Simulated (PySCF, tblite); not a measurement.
# C₂H₇ClGeN₂: geometry, infrared bands and NMR shifts

Aim: predict the infrared bands and NMR shifts of C₂H₇ClGeN₂ (`[H]/N=C\[CH2][Ge@H]([NH2])[Cl]`).

The runs use tblite 0.8.0 and PySCF 2.14.0, with density-fitted response routines of our own; the level of theory stands in each step. All values are computed, except where a source is named. Atoms count from 0, in the outputs and in this text.

### Step 1. Starting geometry

13 atoms, charge 0, multiplicity 1; geometry from: force field or distance geometry start.

Bonds of the start (Å): N0–C1 1.28, C1–C2 1.45, C2–Ge3 1.95, Ge3–N4 1.85, Ge3–Cl5 2.17, N0–H6 1.02, C1–H7 1.10, C2–H8 1.13, C2–H9 1.11, Ge3–H10 1.56, N4–H11 1.02, N4–H12 1.04.

### Step 2. Geometry optimisation with GFN2-xTB

The job: settings as JSON, then the geometry in Å.

```
{"job": {"kind": "relax", "xc": "GFN2-xTB", "basis": "xTB"}, "charge": 0, "multiplicity": 1}
N      2.140600     0.458000     0.935200
C      1.499000    -0.449900     0.302100
C      0.675700    -0.259700    -0.876700
Ge    -1.240100    -0.172000    -0.511500
N     -1.658800     0.475900     1.164600
Cl    -2.198100    -2.078400    -0.882300
H      2.081500     1.429900     0.617600
H      1.606800    -1.463400     0.704700
H      0.850600    -1.070300    -1.643800
H      1.011800     0.672700    -1.384800
H     -1.837400     0.825400    -1.548000
H     -1.100400     0.133900     1.952300
H     -1.835600     1.498400     1.152900
```

Started as:

```bash
$ OMP_NUM_THREADS=1 python probes_run.py task.json out
```

The driver reads the jobs from task.json and runs them one after another.

The log of the run:

```text
step      E/eV     max force
  0    -548.91006    2.354
  1    -549.03378    2.011
  2    -549.09012    0.701
  3    -549.11990    0.390
  4    -549.14444    0.461
  5    -549.15251    0.380
  6    -549.16350    0.207
  7    -549.16850    0.201
  8    -549.17386    0.274
  9    -549.17827    0.248
 10    -549.18267    0.189
 11    -549.18632    0.178
 12    -549.18955    0.166
 13    -549.19235    0.177
 14    -549.19501    0.138
 15    -549.19741    0.155
 16    -549.19933    0.128
 17    -549.20080    0.118
 18    -549.20197    0.090
 19    -549.20298    0.083
 20    -549.20400    0.078
 21    -549.20517    0.093
 22    -549.20647    0.109
 23    -549.20774    0.098
 24    -549.20874    0.085
 25    -549.20944    0.072
 26    -549.21010    0.066
 27    -549.21094    0.089
 28    -549.21195    0.110
 29    -549.21284    0.092
 30    -549.21345    0.056
 31    -549.21396    0.067
 32    -549.21458    0.078
 33    -549.21530    0.073
 34    -549.21606    0.074
 35    -549.21686    0.075
 36    -549.21790    0.105
 37    -549.21944    0.143
 38    -549.22145    0.167
 39    -549.22315    0.114
 40    -549.22405    0.081
 41    -549.22424    0.140
 42    -549.22497    0.094
 43    -549.22542    0.066
 44    -549.22629    0.073
 45    -549.22680    0.088
 46    -549.22741    0.056
 47    -549.22791    0.097
 48    -549.22835    0.057
 49    -549.22894    0.056
 50    -549.22944    0.081
 51    -549.22991    0.089
 52    -549.23036    0.049
 53    -549.23063    0.034
 54    -549.23083    0.031
 55    -549.23098    0.039
 56    -549.23129    0.036
 57    -549.23157    0.045
 58    -549.23183    0.041
 59    -549.23202    0.037
 60    -549.23224    0.040
 61    -549.23256    0.047
 62    -549.23301    0.068
 63    -549.23346    0.061
 64    -549.23378    0.043
 65    -549.23398    0.035
 66    -549.23418    0.040
 67    -549.23443    0.053
 68    -549.23475    0.052
 69    -549.23512    0.059
 70    -549.23555    0.053
 71    -549.23598    0.049
 72    -549.23634    0.054
 73    -549.23662    0.035
 74    -549.23678    0.047
 75    -549.23691    0.026
 76    -549.23700    0.021
 77    -549.23708    0.018
 78    -549.23714    0.024
 79    -549.23721    0.029
 80    -549.23731    0.026
 81    -549.23741    0.024
 82    -549.23747    0.019
 83    -549.23751    0.021
 84    -549.23756    0.023
 85    -549.23766    0.035
 86    -549.23784    0.052
 87    -549.23808    0.053
 88    -549.23830    0.040
 89    -549.23849    0.043
 90    -549.23868    0.041
 91    -549.23895    0.059
 92    -549.23932    0.071
 93    -549.23971    0.051
 94    -549.24003    0.043
 95    -549.24027    0.056
 96    -549.24057    0.056
 97    -549.24114    0.070
 98    -549.24156    0.050
 99    -549.24186    0.089
100    -549.24227    0.062
101    -549.24257    0.038
102    -549.24302    0.058
103    -549.24339    0.078
104    -549.24370    0.068
105    -549.24387    0.046
106    -549.24397    0.033
107    -549.24405    0.026
108    -549.24416    0.028
109    -549.24422    0.022
110    -549.24425    0.012
111    -549.24426    0.007
```

Along the way: (not every step is listed)

| step | energy from step 0 (eV) | largest force (eV/Å) |
| --- | --- | --- |
| 0 | 0.0000 | 2.3543 |
| 1 | -0.1237 | 2.0111 |
| 2 | -0.1801 | 0.7009 |
| 3 | -0.2098 | 0.3899 |
| 4 | -0.2344 | 0.4614 |
| 5 | -0.2424 | 0.3803 |
| 6 | -0.2534 | 0.2070 |
| 7 | -0.2584 | 0.2007 |
| 8 | -0.2638 | 0.2736 |
| 17 | -0.2907 | 0.1176 |
| 26 | -0.3000 | 0.0662 |
| 35 | -0.3068 | 0.0747 |
| 44 | -0.3162 | 0.0731 |
| 53 | -0.3206 | 0.0339 |
| 62 | -0.3229 | 0.0679 |
| 71 | -0.3259 | 0.0494 |
| 80 | -0.3272 | 0.0256 |
| 89 | -0.3284 | 0.0430 |
| 98 | -0.3315 | 0.0497 |
| 106 | -0.3339 | 0.0328 |
| 107 | -0.3340 | 0.0265 |
| 108 | -0.3341 | 0.0279 |
| 109 | -0.3342 | 0.0220 |
| 110 | -0.3342 | 0.0119 |
| 111 | -0.3342 | 0.0067 |

Close pairs (by a distance rule), those that changed most:

| bond | before (Å) | after (Å) | change (Å) |
| --- | --- | --- | --- |
| C2–Ge3 | 1.952 | 2.032 | +0.080 |
| Ge3–Cl5 | 2.166 | 2.097 | -0.068 |
| C2–H8 | 1.130 | 1.088 | -0.042 |
| Ge3–H10 | 1.558 | 1.520 | -0.038 |
| C1–C2 | 1.450 | 1.483 | +0.033 |
| Ge3–N4 | 1.845 | 1.813 | -0.032 |
| N4–H12 | 1.038 | 1.009 | -0.029 |
| C2–H9 | 1.114 | 1.091 | -0.023 |

The next job starts from the end point, and lists it.

### Step 3. Vibrational analysis with GFN2-xTB

The job: settings as JSON, then the geometry in Å.

```
{"job": {"kind": "ir", "xc": "GFN2-xTB", "basis": "xTB"}, "charge": 0, "multiplicity": 1}
N      2.098802     0.111196     1.068675
C      1.529004    -0.567714     0.178243
C      0.743372    -0.073658    -0.978451
Ge    -1.232769    -0.168856    -0.515850
N     -1.752717     0.713193     0.980237
Cl    -1.737977    -2.171763    -0.153018
H      2.034907     1.122211     0.937109
H      1.579924    -1.647448     0.293781
H      0.908914    -0.690803    -1.859017
H      0.990932     0.962818    -1.211257
H     -2.087693     0.390233    -1.641387
H     -1.474180     0.310487     1.864282
H     -1.604908     1.710592     1.018924
```

The log of the run:

```text
mode    cm-1     km/mol
  1      36.5      3.54
  2      63.9      1.77
  3     107.9      5.47
  4     154.3      5.39
  5     162.2     17.66
  6     173.4     14.04
  7     237.8     13.49
  8     373.2     38.93
  9     433.5      0.26
 10     496.5     39.81
 11     519.8    217.57
 12     603.8    114.54
 13     625.5     90.46
 14     663.8    114.23
 15     758.3     43.99
 16     770.7     79.61
 17     789.9    158.79
 18    1004.2     31.76
 19    1066.8     14.16
 20    1079.7     31.03
 21    1112.6     93.76
 22    1228.9     66.70
 23    1344.5     58.00
 24    1432.7      3.53
 25    1479.1     41.72
 26    1716.4    251.38
 27    1839.1    395.08
 28    2967.8     16.98
 29    2990.8      7.37
 30    2999.5     59.45
 31    3286.8     32.76
 32    3427.1      6.13
 33    3461.2      1.20
```

The strongest bands and the atoms that carry them (share of the mass-weighted mode):

| cm⁻¹ | km/mol | atoms |
| --- | --- | --- |
| 520 | 217.6 | H11 25 %, N4 25 %, H12 18 %, C2 12 % |
| 604 | 114.5 | H10 83 % |
| 626 | 90.5 | H10 55 %, N4 16 %, H11 11 %, Ge3 10 % |
| 664 | 114.2 | N4 34 %, H10 29 %, H12 27 % |
| 790 | 158.8 | H11 20 %, H12 17 %, H10 15 %, H8 13 % |
| 1113 | 93.8 | H9 37 %, H8 31 %, C2 20 % |
| 1716 | 251.4 | C1 58 %, N0 38 % |
| 1839 | 395.1 | H10 98 % |

### Step 4. NMR shieldings: PBE0/pcSseg-1

The job, as its differences from that of step 3:

```diff
@@ -1,2 +1,2 @@
-{"job": {"kind": "ir", "xc": "GFN2-xTB", "basis": "xTB"}, "charge": 0, "multiplicity": 1}
+{"job": {"kind": "nmr", "xc": "PBE0", "basis": "pcSseg-1"}, "charge": 0, "multiplicity": 1}
 N      2.098802     0.111196     1.068675
```

Method: GIAO PBE0/pcSseg-1 NMR shielding, non-relativistic, gas phase.

The log of the run:

```text
coarse grid: 51640 points
cycle   1  E = -2726.1453125324  dE = -5.767e-02  |g| = 1.048e+00  |ddm| = 3.352e+00
cycle   2  E = -2726.0140495901  dE =  1.313e-01  |g| = 1.306e+00  |ddm| = 1.565e+00
cycle   3  E = -2726.2623398779  dE = -2.483e-01  |g| = 2.180e-01  |ddm| = 1.074e+00
cycle   4  E = -2726.2715772331  dE = -9.237e-03  |g| = 9.400e-02  |ddm| = 2.147e-01
cycle   5  E = -2726.2733107688  dE = -1.734e-03  |g| = 1.520e-02  |ddm| = 7.271e-02
cycle   6  E = -2726.2733585845  dE = -4.782e-05  |g| = 5.272e-03  |ddm| = 1.522e-02
cycle   7  E = -2726.2733640418  dE = -5.457e-06  |g| = 1.258e-03  |ddm| = 5.241e-03
final grid: 106792 points
cycle   8  E = -2726.2733939758  dE =  1.610e-07  |g| = 1.609e-03  |ddm| = 3.254e-03
cycle   9  E = -2726.2733934199  dE =  5.559e-07  |g| = 2.304e-03  |ddm| = 3.519e-03
cycle  10  E = -2726.2733945627  dE = -1.143e-06  |g| = 1.602e-04  |ddm| = 1.983e-03
cycle  11  E = -2726.2733945689  dE = -6.288e-09  |g| = 3.730e-05  |ddm| = 1.723e-04
cycle  12  E = -2726.2733945691  dE = -1.592e-10  |g| = 2.970e-06  |ddm| = 2.265e-05
converged SCF energy = -2726.2733945691

GIAO shielding tensors (ppm)
atom      isotropic    diamagn.    paramagn.     s11        s22        s33       span
  0 N      -96.044     323.197    -419.241   -425.119    -80.480    217.468    642.586
  1 C       14.941     252.607    -237.665   -103.882     16.276    132.431    236.313
  2 C      142.676     255.648    -112.973    123.290    141.941    162.797     39.507
  3 Ge    1276.748    2755.253   -1478.505   1169.248   1295.349   1365.648    196.400
  4 N      248.716     321.062     -72.346    203.643    251.066    291.439     87.796
  5 Cl     981.959    1148.939    -166.980    892.075   1023.427   1030.376    138.301
  6 H       21.164      34.891     -13.727     10.336     24.816     28.341     18.005
  7 H       23.722      30.037      -6.315     21.160     21.504     28.503      7.343
  8 H       29.124      30.873      -1.748     26.049     27.496     33.828      7.779
  9 H       30.169      32.914      -2.745     27.013     28.033     35.460      8.447
 10 H       25.879      27.690      -1.811     19.608     19.964     38.064     18.456
 11 H       30.921      32.622      -1.701     23.687     27.091     41.986     18.299
 12 H       31.657      32.473      -0.816     23.703     25.951     45.318     21.616
```

Run time: 27 s. Hardware: 1 thread of Arm Neoverse V2, shared host; peak memory 0.87 GiB.

The references, computed at this level on geometries of the same kind, shield at (ppm): ¹H TMS 31.72, ¹³C TMS 186.9, ¹⁵N NH3 267.7, ⁷³Ge GeMe4 1331, ³⁵Cl HCl 950. Their shielding less the atom's gives the shift. The references are single molecules in the gas phase, so shifts against H2O, NH3, PH3, H3PO4 or CFCl3 are not on the usual liquid scales and can be off by tens of ppm. Atoms listed in one row are averaged.

| atoms | environment | σ (ppm) | δ (ppm) |
| --- | --- | --- | --- |
| C1 | C=N carbon | 14.9 | 172.0 |
| C2 | sp3 CH2 bonded to Ge | 142.7 | 44.2 |
| H6 | hydrogen on an imine nitrogen | 21.16 | 10.55 |
| H7 | hydrogen on a C=N carbon | 23.72 | 7.99 |
| H10 | hydrogen on a germanium bonded to C, Cl, N | 25.88 | 5.84 |
| H8 | hydrogen on an sp3 CH2 bonded to Ge | 29.12 | 2.59 |
| H9 | hydrogen on an sp3 CH2 bonded to Ge | 30.17 | 1.55 |
| H11, H12 | hydrogen on a nitrogen bonded to Ge | 31.29 | 0.43 |
| N0 | imine nitrogen | -96.0 | 363.8 |
| N4 | nitrogen bonded to Ge, 2 H | 248.7 | 19.0 |
| Ge3 | germanium bonded to C, Cl, N, H | 1277 | 54 |
| Cl5 | chlorine bonded to Ge | 982 | -32 |

Charges from the same density, by scheme (e):

| atoms | Mulliken | IAO | Hirshfeld | ESP fit |
| --- | --- | --- | --- | --- |
| N0 | -0.34 | -0.44 | -0.25 | -0.81 |
| C1 | 0.03 | 0.05 | 0.04 | 0.53 |
| C2 | -0.47 | -0.56 | -0.16 | -0.65 |
| Ge3 | 0.79 | 0.94 | 0.43 | 0.63 |
| N4 | -0.65 | -0.81 | -0.32 | -0.99 |
| Cl5 | -0.33 | -0.31 | -0.15 | -0.21 |

Mayer bond orders: N0–C1 2.03, C1–C2 1.01, C2–Ge3 0.86, Ge3–N4 1.01, Ge3–Cl5 0.97.

The fields below are evaluated on a grid from the run's orbitals.

Frontier orbitals at PBE0/pcSseg-1, with the share of their density that lies nearest to each atom:

| orbital | energy (eV) | lies on |
| --- | --- | --- |
| HOMO | -7.35 | N0 46 %; N4 12 %; C2 11 % |
| LUMO | -0.32 | C1 30 %; N0 29 %; Ge3 9 % |

ELF in a plane through or near 4 of the atoms.

Values, 10 rows by 14 columns:
```
0.00 0.00 0.00 0.00 0.00 0.00 0.00 0.00 0.00 0.00 0.00 0.00 0.00 0.00
0.00 0.00 0.00 0.00 0.00 0.00 0.00 0.00 0.00 0.00 0.00 0.00 0.00 0.00
0.00 0.00 0.01 0.19 0.77 0.54 0.01 0.00 0.06 0.63 0.53 0.07 0.00 0.00
0.00 0.00 0.06 0.70 1.00 0.92 0.03 0.05 0.39 0.96 0.93 0.44 0.10 0.00
0.00 0.02 0.17 0.29 0.32 0.09 0.04 0.07 0.41 0.66 0.67 0.63 0.25 0.00
0.00 0.00 0.06 0.21 0.46 0.68 0.48 0.66 0.21 0.19 0.24 0.06 0.01 0.00
0.00 0.00 0.00 0.05 0.46 0.79 0.54 0.71 0.16 0.29 0.94 0.79 0.09 0.00
0.00 0.00 0.00 0.04 0.95 1.00 0.94 0.10 0.15 0.66 0.85 0.62 0.04 0.00
0.00 0.00 0.00 0.00 0.08 0.39 0.09 0.00 0.00 0.02 0.02 0.00 0.00 0.00
0.00 0.00 0.00 0.00 0.00 0.00 0.00 0.00 0.00 0.00 0.00 0.00 0.00 0.00
```
The map spans 9.2 Å across and 8.8 Å up, centred on the molecule. Atoms in the plane (x, y in Å): C2 (-0.8, -0.8), H6 (-1.8, 1.6), H8 (-1.1, -1.8), H12 (1.8, 1.6).

log10 of the density (e/Å³) in the same plane.

Values, 10 rows by 14 columns:
```
-4.0 -4.0 -4.0 -4.0 -4.0 -4.0 -4.0 -4.0 -4.0 -4.0 -4.0 -4.0 -4.0 -4.0
-4.0 -4.0 -4.0 -3.5 -3.3 -3.5 -4.0 -4.0 -3.9 -3.5 -3.5 -3.9 -4.0 -4.0
-4.0 -3.5 -2.6 -1.6 -1.2 -1.5 -2.5 -2.8 -2.0 -1.3 -1.4 -2.0 -3.1 -4.0
-4.0 -2.8 -1.8 -0.7  0.2 -0.5 -1.8 -1.8 -1.0  0.0 -0.1 -1.0 -2.1 -3.7
-4.0 -2.6 -1.7 -0.9 -0.5 -0.8 -1.3 -1.3 -0.8 -0.1 -0.2 -0.9 -1.9 -3.4
-4.0 -3.0 -2.2 -1.3 -0.5  0.1  0.1 -0.3  0.2  0.2 -0.7 -1.4 -2.3 -3.5
-4.0 -3.7 -2.7 -1.8 -0.7  0.1  0.2 -0.3 -0.1  0.0 -0.4 -1.2 -2.3 -3.4
-4.0 -4.0 -3.4 -2.2 -1.0 -0.2 -0.6 -1.3 -1.2 -0.9 -1.0 -1.6 -2.6 -3.7
-4.0 -4.0 -4.0 -3.3 -2.4 -2.0 -2.2 -2.6 -2.6 -2.4 -2.5 -2.9 -3.6 -4.0
-4.0 -4.0 -4.0 -4.0 -4.0 -3.8 -3.8 -4.0 -3.9 -3.8 -3.9 -4.0 -4.0 -4.0
```
The map spans 9.2 Å across and 8.8 Å up, centred on the molecule. Atoms in the plane (x, y in Å): C2 (-0.8, -0.8), H6 (-1.8, 1.6), H8 (-1.1, -1.8), H12 (1.8, 1.6).

On the surface of density 0.002 e/bohr³ the electrostatic potential runs from -1.90 V near N0 to 1.84 V near H12.

### Step 5. Summary of results

| quantity | value |
| --- | --- |
| strongest single infrared mode (GFN2-xTB) | 1839 cm⁻¹, 395 km/mol |
| zero-point energy (GFN2-xTB) | 56.3 kcal/mol |
| ¹³C shifts against TMS (PBE0/pcSseg-1) | 172.0, 44.2 ppm |
| ¹H shifts against TMS (PBE0/pcSseg-1, means over atoms taken as alike) | 10.55, 7.99, 5.84, 2.59, 1.55, 0.43 ppm |
| ¹⁵N shifts against NH3 (PBE0/pcSseg-1) | 363.8, 19.0 ppm |
| ⁷³Ge shifts against GeMe4 (PBE0/pcSseg-1) | 54 ppm |
| ³⁵Cl shifts against HCl (PBE0/pcSseg-1) | -32 ppm |
| surface potential, least and greatest | -1.90 V and 1.84 V |

In words: Relaxing lowered the energy by 0.334 eV in 111 steps; the close pair that moved most is C2–Ge3, from 1.952 to 2.032 Å. All 33 modes are real, so the xTB geometry is a minimum. The strongest single mode, at 1839 cm⁻¹, moves mainly H10. Unscaled tight-binding wavenumbers are off by several per cent, some by more. Its intensities can rank the bands wrongly. At PBE0/pcSseg-1: The widest tensor belongs to N0: span 643 ppm, with a paramagnetic part of -419 ppm. By nearest atom (PBE0/pcSseg-1), the HOMO sits on N0 46 %; N4 12 % and the LUMO on C1 30 %; N0 29 %. Spin-orbit coupling is left out, which matters for shieldings and couplings at and beside the heavy atoms.
